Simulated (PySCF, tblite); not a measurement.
**C4H7B2ClO: geometry, infrared bands and NMR shifts**

What infrared bands and NMR shifts should C4H7B2ClO (`ClC1=CCOBCB1`) show?

Programs: tblite 0.8.0 and PySCF 2.14.0, with density-fitted response routines of our own. Each step states its level of theory. These are calculated values for one molecule in the gas phase, unless marked as measured. Atoms count from 0, in the outputs and in this text.

### Step 1. The starting structure

15 atoms, charge 0, multiplicity 1; geometry from: force field or distance geometry start.

Bonds of the start (Å): Cl0–C1 1.76, C1–C2 1.33, C2–C3 1.51, C3–O4 1.41, O4–B5 1.47, B5–C6 1.59, C6–B7 1.60, B7–C1 1.59, C2–H8 1.09, C3–H9 1.11, C3–H10 1.13, B5–H11 1.19, C6–H12 1.10, C6–H13 1.11, B7–H14 1.17.

### Step 2. Optimising the geometry with GFN2-xTB

Job settings and geometry (Å):

```
{"job": {"kind": "relax", "xc": "GFN2-xTB", "basis": "xTB"}, "charge": 0, "multiplicity": 1}
Cl     2.625900     1.715900    -1.019100
C      1.180600     0.927100    -0.390400
C      0.022000     1.581400    -0.415000
C     -1.267300     1.103600     0.209000
O     -1.721300    -0.091700    -0.392000
B     -1.142700    -1.252400     0.289900
C      0.341300    -1.700900    -0.058400
B      1.390300    -0.523000     0.224300
H     -0.003700     2.567000    -0.875200
H     -2.046800     1.872500     0.059900
H     -1.152000     1.024200     1.326200
H     -1.730300    -1.773300     1.178000
H      0.387800    -1.997400    -1.112900
H      0.612400    -2.579300     0.571100
H      2.499300    -0.865600     0.382600
```

Run with:

```bash
$ OMP_NUM_THREADS=1 python probes_run.py task.json out
```

The driver reads the jobs from task.json and runs them one after another.

Output:

```text
step      E/eV     max force
  0    -630.80469    2.116
  1    -630.97139    1.414
  2    -631.09459    1.248
  3    -631.14208    0.699
  4    -631.17246    0.371
  5    -631.18271    0.368
  6    -631.22082    0.428
  7    -631.24333    0.538
  8    -631.29261    0.721
  9    -631.35494    0.862
 10    -631.45738    1.000
 11    -631.59840    1.092
 12    -631.71846    0.703
 13    -631.76657    0.568
 14    -631.81230    0.533
 15    -631.83649    0.759
 16    -631.85774    0.441
 17    -631.87523    0.278
 18    -631.89646    0.225
 19    -631.90523    0.248
 20    -631.91797    0.255
 21    -631.92900    0.312
 22    -631.93962    0.250
 23    -631.94528    0.164
 24    -631.94928    0.133
 25    -631.95331    0.159
 26    -631.95695    0.183
 27    -631.95960    0.115
 28    -631.96142    0.101
 29    -631.96310    0.111
 30    -631.96508    0.134
 31    -631.96705    0.128
 32    -631.96861    0.102
 33    -631.97001    0.103
 34    -631.97179    0.111
 35    -631.97446    0.167
 36    -631.97782    0.189
 37    -631.98145    0.169
 38    -631.98568    0.213
 39    -631.99184    0.224
 40    -631.99973    0.275
 41    -632.00598    0.228
 42    -632.01008    0.142
 43    -632.01274    0.133
 44    -632.01505    0.143
 45    -632.01835    0.146
 46    -632.02235    0.134
 47    -632.02470    0.134
 48    -632.02713    0.129
 49    -632.02961    0.114
 50    -632.03214    0.105
 51    -632.03418    0.123
 52    -632.03592    0.107
 53    -632.03766    0.092
 54    -632.03923    0.090
 55    -632.04104    0.115
 56    -632.04318    0.140
 57    -632.04601    0.149
 58    -632.04910    0.136
 59    -632.05160    0.102
 60    -632.05366    0.116
 61    -632.05606    0.127
 62    -632.05915    0.133
 63    -632.06273    0.126
 64    -632.06551    0.148
 65    -632.06784    0.139
 66    -632.07000    0.139
 67    -632.07459    0.141
 68    -632.08032    0.180
 69    -632.08927    0.268
 70    -632.09890    0.275
 71    -632.10401    0.365
 72    -632.11488    0.251
 73    -632.12021    0.120
 74    -632.12564    0.199
 75    -632.12878    0.181
 76    -632.13374    0.189
 77    -632.14122    0.220
 78    -632.14671    0.263
 79    -632.15221    0.180
 80    -632.15706    0.263
 81    -632.15797    0.217
 82    -632.16189    0.173
 83    -632.16426    0.135
 84    -632.16706    0.143
 85    -632.16958    0.112
 86    -632.17131    0.087
 87    -632.17262    0.066
 88    -632.17353    0.087
 89    -632.17440    0.090
 90    -632.17526    0.089
 91    -632.17612    0.061
 92    -632.17675    0.062
 93    -632.17720    0.050
 94    -632.17764    0.058
 95    -632.17799    0.050
 96    -632.17813    0.026
 97    -632.17822    0.024
 98    -632.17830    0.025
 99    -632.17838    0.023
100    -632.17846    0.021
101    -632.17853    0.017
102    -632.17860    0.027
103    -632.17865    0.026
104    -632.17870    0.021
105    -632.17873    0.010
106    -632.17876    0.008
```

Relaxation path: (not every step is listed)

| step | energy from step 0 (eV) | largest force (eV/Å) |
| --- | --- | --- |
| 0 | 0.0000 | 2.1159 |
| 1 | -0.1667 | 1.4135 |
| 2 | -0.2899 | 1.2475 |
| 3 | -0.3374 | 0.6986 |
| 4 | -0.3678 | 0.3711 |
| 5 | -0.3780 | 0.3678 |
| 6 | -0.4161 | 0.4278 |
| 7 | -0.4386 | 0.5385 |
| 8 | -0.4879 | 0.7212 |
| 17 | -1.0705 | 0.2784 |
| 26 | -1.1523 | 0.1827 |
| 35 | -1.1698 | 0.1673 |
| 44 | -1.2104 | 0.1435 |
| 53 | -1.2330 | 0.0915 |
| 62 | -1.2545 | 0.1328 |
| 71 | -1.2993 | 0.3651 |
| 80 | -1.3524 | 0.2632 |
| 89 | -1.3697 | 0.0905 |
| 98 | -1.3736 | 0.0249 |
| 101 | -1.3738 | 0.0171 |
| 102 | -1.3739 | 0.0267 |
| 103 | -1.3740 | 0.0259 |
| 104 | -1.3740 | 0.0213 |
| 105 | -1.3740 | 0.0105 |
| 106 | -1.3741 | 0.0085 |

Distances of close pairs at the start and the end, largest changes first:

| bond | before (Å) | after (Å) | change (Å) |
| --- | --- | --- | --- |
| O4–B5 | 1.465 | 1.324 | -0.142 |
| C6–B7 | 1.602 | 1.554 | -0.048 |
| C1–B7 | 1.589 | 1.553 | -0.036 |
| C3–H10 | 1.126 | 1.095 | -0.031 |
| C6–H13 | 1.114 | 1.085 | -0.029 |
| B5–H11 | 1.185 | 1.171 | -0.015 |
| B5–C6 | 1.589 | 1.602 | +0.013 |
| Cl0–C1 | 1.762 | 1.752 | -0.010 |

The next job starts from the end point, and lists it.

### Step 3. Harmonic vibrations with GFN2-xTB

Job settings and geometry (Å):

```
{"job": {"kind": "ir", "xc": "GFN2-xTB", "basis": "xTB"}, "charge": 0, "multiplicity": 1}
Cl     2.738982     1.733349    -0.482629
C      1.252091     0.836891    -0.246492
C      0.136811     1.575536    -0.190133
C     -1.255897     1.055403     0.008661
O     -1.409817     0.016165     0.954729
B     -0.843355    -1.177588     0.877430
C      0.121077    -1.573678    -0.339417
B      1.384735    -0.702487    -0.094565
H      0.199172     2.652344    -0.285171
H     -1.639442     0.703849    -0.961748
H     -1.898530     1.873650     0.349930
H     -1.097861    -1.911980     1.753197
H     -0.405881    -1.273378    -1.246860
H      0.314186    -2.640874    -0.385232
H      2.399315    -1.159214     0.266389
```

Output:

```text
mode    cm-1     km/mol
  1      83.5      1.39
  2     167.8      1.05
  3     228.4      2.38
  4     241.4      0.66
  5     284.6      0.20
  6     300.7      1.99
  7     349.1      4.33
  8     403.4      4.22
  9     479.9      7.09
 10     592.7     10.69
 11     675.8      1.61
 12     698.9      4.61
 13     756.3     58.80
 14     810.8     20.44
 15     839.3      5.05
 16     873.8     37.42
 17     906.6     50.14
 18     919.1     62.45
 19     950.6      5.01
 20     975.6     21.63
 21    1019.4     47.30
 22    1055.4     43.65
 23    1090.0    210.26
 24    1123.9     14.52
 25    1180.3     44.59
 26    1204.8      6.68
 27    1287.0     91.18
 28    1302.4     12.29
 29    1357.4    114.40
 30    1440.8      8.90
 31    1469.3      0.70
 32    1617.7     20.07
 33    2631.1    155.68
 34    2650.7     99.81
 35    2846.9     20.81
 36    2943.7     20.40
 37    2964.5     16.48
 38    3044.7     40.93
 39    3050.1     19.79
```

The strongest bands and the atoms that carry them (share of the mass-weighted mode):

| cm⁻¹ | km/mol | atoms |
| --- | --- | --- |
| 756 | 58.8 | H11 27 %, B7 22 %, B5 20 %, H14 16 % |
| 907 | 50.1 | C1 41 %, C3 16 %, H14 13 % |
| 919 | 62.5 | B7 15 %, C6 15 %, H11 12 %, H12 12 % |
| 1090 | 210.3 | C6 18 %, B7 15 %, C3 13 %, B5 12 % |
| 1287 | 91.2 | H10 32 %, B5 29 %, O4 13 %, C3 13 % |
| 1357 | 114.4 | H10 35 %, O4 23 %, B5 22 % |
| 2631 | 155.7 | H11 91 % |
| 2651 | 99.8 | H14 91 % |

### Step 4. Nuclear shieldings: PBE0/pcSseg-1

The job, as its differences from that of step 3:

```diff
@@ -1,2 +1,2 @@
-{"job": {"kind": "ir", "xc": "GFN2-xTB", "basis": "xTB"}, "charge": 0, "multiplicity": 1}
+{"job": {"kind": "nmr", "xc": "PBE0", "basis": "pcSseg-1"}, "charge": 0, "multiplicity": 1}
 Cl     2.738982     1.733349    -0.482629
```

With the program's defaults for keys left out, this is: GIAO PBE0/pcSseg-1 NMR shielding, non-relativistic, gas phase.

Output:

```text
coarse grid: 13568 points
cycle   1  E = -741.1046433311  dE =  1.120e+00  |g| = 6.110e-01  |ddm| = 3.566e+00
cycle   2  E = -741.0378824852  dE =  6.676e-02  |g| = 8.719e-01  |ddm| = 1.173e+00
cycle   3  E = -741.1793306141  dE = -1.414e-01  |g| = 1.197e-01  |ddm| = 7.517e-01
cycle   4  E = -741.1820102811  dE = -2.680e-03  |g| = 3.889e-02  |ddm| = 1.227e-01
cycle   5  E = -741.1823534909  dE = -3.432e-04  |g| = 8.993e-03  |ddm| = 3.634e-02
cycle   6  E = -741.1823712437  dE = -1.775e-05  |g| = 3.507e-03  |ddm| = 1.082e-02
cycle   7  E = -741.1823738216  dE = -2.578e-06  |g| = 1.452e-03  |ddm| = 3.901e-03
final grid: 127808 points
cycle   8  E = -741.2376212134  dE = -4.941e-05  |g| = 1.164e-02  |ddm| = 3.481e-02
cycle   9  E = -741.2375883829  dE =  3.283e-05  |g| = 1.748e-02  |ddm| = 2.075e-02
cycle  10  E = -741.2376491000  dE = -6.072e-05  |g| = 1.744e-03  |ddm| = 1.293e-02
cycle  11  E = -741.2376497084  dE = -6.084e-07  |g| = 4.251e-04  |ddm| = 1.870e-03
cycle  12  E = -741.2376497459  dE = -3.744e-08  |g| = 1.337e-04  |ddm| = 4.756e-04
cycle  13  E = -741.2376497493  dE = -3.489e-09  |g| = 5.655e-05  |ddm| = 1.556e-04
cycle  14  E = -741.2376497501  dE = -7.726e-10  |g| = 1.496e-05  |ddm| = 6.106e-05
converged SCF energy = -741.2376497501

GIAO shielding tensors (ppm)
atom      isotropic    diamagn.    paramagn.     s11        s22        s33       span
  0 Cl     669.614    1145.668    -476.055    467.120    563.918    977.804    510.685
  1 C       27.567     255.338    -227.771    -86.585     47.559    121.727    208.312
  2 C       30.543     255.456    -224.912    -77.803     36.980    132.453    210.256
  3 C      117.009     245.245    -128.236     95.626    101.894    153.507     57.880
  4 O      113.898     393.328    -279.430    -65.697     55.311    352.080    417.777
  5 B       55.342     194.678    -139.337     12.048     51.097    102.879     90.831
  6 C      144.256     258.989    -114.733     74.654    161.183    196.930    122.276
  7 B       32.055     190.705    -158.650    -38.314     16.595    117.884    156.198
  8 H       24.350      31.025      -6.676     21.411     22.430     29.207      7.796
  9 H       26.712      29.960      -3.248     23.624     25.628     30.884      7.260
 10 H       26.451      28.215      -1.764     21.665     27.014     30.675      9.011
 11 H       26.366      29.599      -3.234     24.396     25.665     29.037      4.641
 12 H       30.242      33.400      -3.158     26.369     29.067     35.290      8.921
 13 H       28.406      30.478      -2.073     26.274     27.153     31.791      5.517
 14 H       24.870      29.447      -4.577     20.826     24.808     28.977      8.151
```

Run time: 45 s. Hardware: 1 thread of Arm Neoverse N1, shared host; peak memory 0.81 GiB.

Shifts follow as δ = σ(reference) − σ, with reference shieldings (ppm) from runs at the same level and on the same kind of geometry: 1H TMS 31.72, 13C TMS 186.9, 17O H2O 336.1, 11B BF3·OEt2 100.1, 35Cl HCl 950. The references are single molecules in the gas phase, so shifts against H2O, NH3, PH3, H3PO4 or CFCl3 are not on the usual liquid scales and can be off by tens of ppm. Atoms listed in one row are averaged.

| atoms | environment | σ (ppm) | δ (ppm) | δ scaled to CDCl3 |
| --- | --- | --- | --- | --- |
| C1 | fully substituted alkene carbon | 27.6 | 159.4 | 153.6 |
| C2 | alkene CH | 30.5 | 156.4 | 150.7 |
| C3 | allylic sp3 CH2 bonded to O | 117.0 | 69.9 | 66.3 |
| C6 | sp3 CH2 bonded to 2 B | 144.3 | 42.7 | 39.7 |
| H8 | hydrogen on an alkene CH | 24.35 | 7.37 | 7.05 |
| H14 | hydrogen on a boron bonded to 2 C, in a 7-membered ring | 24.87 | 6.85 | – |
| H11 | hydrogen on a boron bonded to C, O, in a 7-membered ring | 26.37 | 5.35 | – |
| H9, H10 | hydrogen on an allylic sp3 CH2 bonded to O | 26.58 | 5.14 | 4.95 |
| H12, H13 | hydrogen on an sp3 CH2 bonded to 2 B | 29.32 | 2.39 | 2.36 |
| Cl0 | chlorine bonded to C | 670 | 280 | – |
| O4 | oxygen bonded to C, B, in a 7-membered ring | 113.9 | 222.2 | – |
| B7 | boron bonded to 2 C, H, in a 7-membered ring | 32.1 | 68.0 | – |
| B5 | boron bonded to C, O, H, in a 7-membered ring | 55.3 | 44.7 | – |

The scaled column applies a straight-line fit of computed shieldings to shifts measured in CDCl3, with any fitted terms for Cl, Br or S neighbours (root-mean-square error 0.16 ppm for H, 1.9 ppm for C).

Charges from the same density, by scheme (e):

| atoms | Mulliken | IAO | Hirshfeld | ESP fit |
| --- | --- | --- | --- | --- |
| Cl0 | -0.10 | -0.05 | -0.05 | -0.09 |
| C1 | -0.37 | -0.12 | -0.05 | -0.33 |
| C2 | -0.11 | -0.13 | -0.04 | 0.02 |
| C3 | 0.11 | -0.07 | 0.02 | 0.10 |
| O4 | -0.46 | -0.34 | -0.15 | -0.47 |
| B5 | 0.37 | 0.28 | 0.19 | 0.67 |
| C6 | -0.64 | -0.56 | -0.21 | -0.82 |
| B7 | 0.45 | 0.15 | 0.14 | 0.60 |

Mayer bond orders: Cl0–C1 1.04, C1–C2 1.79, C2–C3 1.06, C3–O4 0.89, O4–B5 1.25, B5–C6 0.92, C6–B7 1.04, B7–C1 0.90.

Ring of atoms C1, C2, C3, O4, B5, C6, B7: NICS(0) -0.6, NICS(1) -2.5, NICS(1)zz -0.4 ppm (means of both faces; NICS(1) differs between them: -4.3 and -0.7).

The two faces differ (NICS(1)zz 2.8 and -3.6 ppm).

### Step 5. What came out

| quantity | value |
| --- | --- |
| strongest single infrared mode (GFN2-xTB) | 1090 cm⁻¹, 210 km/mol |
| zero-point energy (GFN2-xTB) | 66.9 kcal/mol |
| 13C shifts against TMS (PBE0/pcSseg-1) | 159.4, 156.4, 69.9, 42.7 ppm |
| 1H shifts against TMS (PBE0/pcSseg-1, means over atoms taken as alike) | 7.37, 6.85, 5.35, 5.14, 2.39 ppm |
| 35Cl shifts against HCl (PBE0/pcSseg-1) | 280 ppm |
| 17O shifts against H2O (PBE0/pcSseg-1) | 222.2 ppm |
| 11B shifts against BF3·OEt2 (PBE0/pcSseg-1) | 68.0, 44.7 ppm |

**Reading.** Relaxing lowered the energy by 1.374 eV in 106 steps; the close pair that moved most is O4–B5, from 1.465 to 1.324 Å. All 39 modes are real, so the xTB geometry is a minimum. The strongest single mode, at 1090 cm⁻¹, has its largest shares on C6, B7, C3 and B5 (the list is cut at 4 atoms). Unscaled tight-binding wavenumbers are off by several per cent, some by more. Its intensities can rank the bands wrongly. H8 (hydrogen on an alkene CH) lies farthest downfield among hydrogen, at 7.37 ppm; olefinic region. At PBE0/pcSseg-1: The largest span, 511 ppm, is at Cl0, where the paramagnetic term is -476 ppm.
